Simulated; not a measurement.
# CuMo4: from a guess to a relaxed structure, part 2 of 2

Where does this trial cell of CuMo4 go when cell and atoms are let free?

DFT PBE, scalar-relativistic, plane waves, PAW. Earlier steps stand in the parts before.

## 4. Spin check on a coarse mesh

Contents of input.yaml:

```yaml
crystal:
  lattice:
    - [4.4586641153, 0.0, 0.0]
    - [0.0, 4.4586641153, 0.0]
    - [0.0, 0.0, 4.4586641153]
  atoms:
    - { symbol: Cu, position: [0.0, 0.0, 0.0] }
    - { symbol: Mo, position: [0.5, 0.0, 0.0], spin: 1.0 }
    - { symbol: Mo, position: [0.0, 0.5, 0.0], spin: 1.0 }
    - { symbol: Mo, position: [0.0, 0.0, 0.5], spin: 1.0 }
    - { symbol: Mo, position: [0.5, 0.5, 0.5], spin: 1.0 }
basis:
  ecutwfc: 420
kpoints:
  mp_grid: { grid: [4, 4, 4] }
hamiltonian:
  xc: pbe
scf:
  occupations: { method: gaussian, width: 0.1 }
  lower_state_search: "off"
output:
  forces: true
  stress: true
  eigenvalues: true
  populations: true
magnetization:
  spin_polarized: true
```

The run is started by

```bash
dft run input.yaml --threads 1 --pin off --max-ram 2560MiB --backend cpu --events-out ev --progress --plain --runs-dir out
```

The program printed, cut to the lines that bear on the results:

```text
[...]
SCF converged after 22 iterations
Magnetization: 0.7432 μB (37.8716 up, 37.1284 down)
Absolute magnetization: 0.7433 μB (∫|ρ↑−ρ↓|, with the PAW one-centre terms)
Spin contamination: 0.0047 ħ² per cell (⟨S²⟩ above its minimum at these occupations)
Per-site moments (μB) at R_I (Å): [(0.05190073951140018, 0.9195994737806251), (0.07773520161724132, 0.9195994737806251), (0.07773520161724147, 0.9195994737806251), (0.07773520161724135, 0.9195994737806251), (0.2420589097679384, 1.3005100477717215)]
Free energy (F): -26440.695386 eV
[...]
E sigma→0 (E₀):  -26440.666362 eV
Entropy (-TS):   -0.058047 eV (-11.609 meV/atom)
Fermi energy:    16.265617 eV
[...]
--- Forces (eV/Å), atoms counted from 1 ---
  atom   1  Cu    -0.00000000    -0.00000000     0.00000000
  atom   2  Mo     0.00000000    -0.00000000    -0.00000000
  atom   3  Mo     0.00000000    -0.00000000     0.00000000
  atom   4  Mo     0.00000000    -0.00000000    -0.00000000
  atom   5  Mo     0.00000000    -0.00000000    -0.00000000
[...]
--- Stress (GPa, compression-positive) ---
       -0.002746       0.000000       0.000000
       -0.000000      -0.002746       0.000000
       -0.000000       0.000000      -0.002746
  P = ⅓ Tr σ = -0.0027 GPa (-0.027 kbar)
--- Band table (eV; the first three rows and the last of 20) ---
[...]
--- Löwdin populations: 5 sites ---
  site symbol       q [e]    m [muB]
     0     Cu     18.3230     0.0360
     1     Mo     14.0993     0.1353
     2     Mo     14.0993     0.1353
     3     Mo     14.0993     0.1353
     4     Mo     13.8552     0.2875
  spilling = 0.006983 (of n_electrons = 75.000000)
```

It took 12 s on 1 thread of AMD EPYC 7R43 (Zen 3), shared host; peak memory 0.44 GiB.

Site by site:

```
atom  moment in the atom's sphere (μB)  Löwdin electrons
 Cu1                              0.05             18.32
 Mo2                              0.08             14.10
 Mo3                              0.08             14.10
 Mo4                              0.08             14.10
 Mo5                              0.24             13.86
```

The Löwdin counts miss 0.52 of the 75 electrons, which the atomic orbitals do not span, so they are no charges.

The same cell is solved with trial moments on Mo. The largest site moment that stays is 0.24 μB and the cell's total 0.74 μB. The workflow keeps spin only above 0.25 μB on a site, so the next run goes without spin, although a moment survived, so a magnetic state may lie a little lower.

## 5. Relaxation on the finer mesh

The end of the coarse run is made exact in the group found at a tolerance of 0.06 Å and reduced to its primitive cell.

Contents of input.yaml:

```yaml
crystal:
  lattice:
    - [4.4586641153, 0.0, 0.0]
    - [0.0, 4.4586641153, 0.0]
    - [0.0, 0.0, 4.4586641153]
  atoms:
    - { symbol: Cu, position: [0.0, 0.0, 0.0] }
    - { symbol: Mo, position: [0.5, 0.0, 0.0] }
    - { symbol: Mo, position: [0.0, 0.5, 0.0] }
    - { symbol: Mo, position: [0.0, 0.0, 0.5] }
    - { symbol: Mo, position: [0.5, 0.5, 0.5] }
basis:
  ecutwfc: 420
kpoints:
  mp_grid: { grid: [8, 8, 8] }
hamiltonian:
  xc: pbe
scf:
  occupations: { method: gaussian, width: 0.1 }
output:
  forces: true
  stress: true
  eigenvalues: true
relax:
  adjacent_minimum: "off"
  f_tol: 0.01
  max_steps: 80
  cell: { stress_tol: 0.05 }
```

The run is started by

```bash
dft run input.yaml --threads 1 --pin off --max-ram 2560MiB --backend cpu --events-out ev --progress --plain --runs-dir out
```

The program printed, cut to the lines that bear on the results:

```text
Warning: RAYON_NUM_THREADS=1 ignored (pool sized by the plan → 1); use --threads N
[...]
[... 4 set-up lines as earlier in the session ...]
[...]
Crystal: 5 atoms, lattice volume = 88.637 Å³
Basis set: ecut = 420 eV, 1743 PW (Γ), exchange–correlation on 60×60×60 points (8 copies of the dense FFT grid, shifted against one another)
Bands: 45, of which v1, the nominal top of the filled ones, is band 38 counted from 1 (37 counted from 0)
[... 1 set-up line as earlier in the session ...]
Space group: Pm-3m (ITA 221), of the structure as read, at distance tolerance 4.5e-5 Å
k-points: 35 of 512
[...]
SCF iter   1: F=—  HF=-26440.709792 eV  |F-HF|=—  |Δ(HF+E_count)|=         —  Δρ=7.16e-3  dr2=3.28e-2  ethr=1.77e-3  ⟨swp⟩=5.3  Hψ=5128  notcnv=0
[...]
        0.038867       0.000000       0.000000
        0.000000       0.038867       0.000000
        0.000000       0.000000       0.038867
  P = ⅓ Tr σ = 0.0389 GPa (0.389 kbar)
--- Band table (eV; the first three rows and the last of 35) ---
[...]
--- Relaxed structure (2 steps of the walk, 2 accepted, 1 SCFs on fresh bases) ---
  F+E_penalty+E_count = -26440.70816235 eV   max|allowed force component| = 3.629e-30 eV/Å   (the final SCF, on the basis selected at the relaxed cell)
  cell:  # Å, volume = 88.5663 Å³
    - [4.457481132843311, -3.209883240645393e-35, 0.0]
    - [-3.209883240645393e-35, 4.457481132843311, -2.0061770254033706e-36]
    - [0.0, -2.0061770254033706e-36, 4.457481132843311]
  atoms:
    - { symbol: Cu, position: [3.5996019857501834e-37, -3.14965173753141e-37, 5.399402978625275e-37] }
    - { symbol: Mo, position: [0.5, -5.399402978625276e-37, -2.249751241093864e-38] }
    - { symbol: Mo, position: [-5.399402978625276e-37, 0.5, -2.2497512410938665e-38] }
    - { symbol: Mo, position: [-5.3994029786252745e-37, 2.4747263652032506e-37, 0.5] }
    - { symbol: Mo, position: [0.5, 0.5, 0.5] }
```

Run time: 24 s. Hardware: 1 thread of AMD EPYC 7R43 (Zen 3), shared host; peak memory 0.49 GiB.

Relaxation path:

| step | energy from step 1 (eV/cell) | largest force component (eV/Å) | pressure (GPa) | volume (Å³) |
| --- | --- | --- | --- | --- |
| 1 | 0.0000 | 0.0000 | -0.10 | 88.64 |
| 2 | 0.0000 | 0.0000 | 0.04 | 88.57 |
| 3 | 0.0000 | 0.0000 | 0.04 | 88.57 |

Step 1 is the start. Step 3 repeats the geometry before it on a plane-wave basis chosen anew for that cell, so its energy need not be comparable with the rows above.

|  | before | after | change |
| --- | --- | --- | --- |
| a (Å) | 4.459 | 4.457 | 0.0 % |
| b (Å) | 4.459 | 4.457 | 0.0 % |
| c (Å) | 4.459 | 4.457 | 0.0 % |
| volume (Å³/atom) | 17.73 | 17.71 | -0.1 % |
| shortest distance (Å) | 2.229 | 2.229 | 0.0 % |
| space group (0.01 Å) | Pm-3m | Pm-3m | same |

The run keeps the 48 symmetry operations of the start, so it could not have lowered the symmetry.

## 6. Outcome

The summary covers parts 1 to 2. Changes of volume or cell count from the first structure of part 1.

| quantity | value |
| --- | --- |
| symmetry at the end (tolerance 0.05 Å) | space group Pm-3m (No. 221) |
| conventional cell | a = 4.457 Å, b = 4.457 Å, c = 4.457 Å, α = 90.00°, β = 90.00°, γ = 90.00° |
| volume | 17.71 Å³/atom |
| energy over the elements | +1.72 eV/atom |
| gap on the mesh | none (metal) |

In words: The space group Pm-3m (No. 221) is kept, and the volume per atom shrinks by 12.5 % from the first guess. With a positive formation energy it can't be a ground state. No finished test with a distortion of lower symmetry is shown, so the end may be a saddle point. Other magnetic orders were not searched.
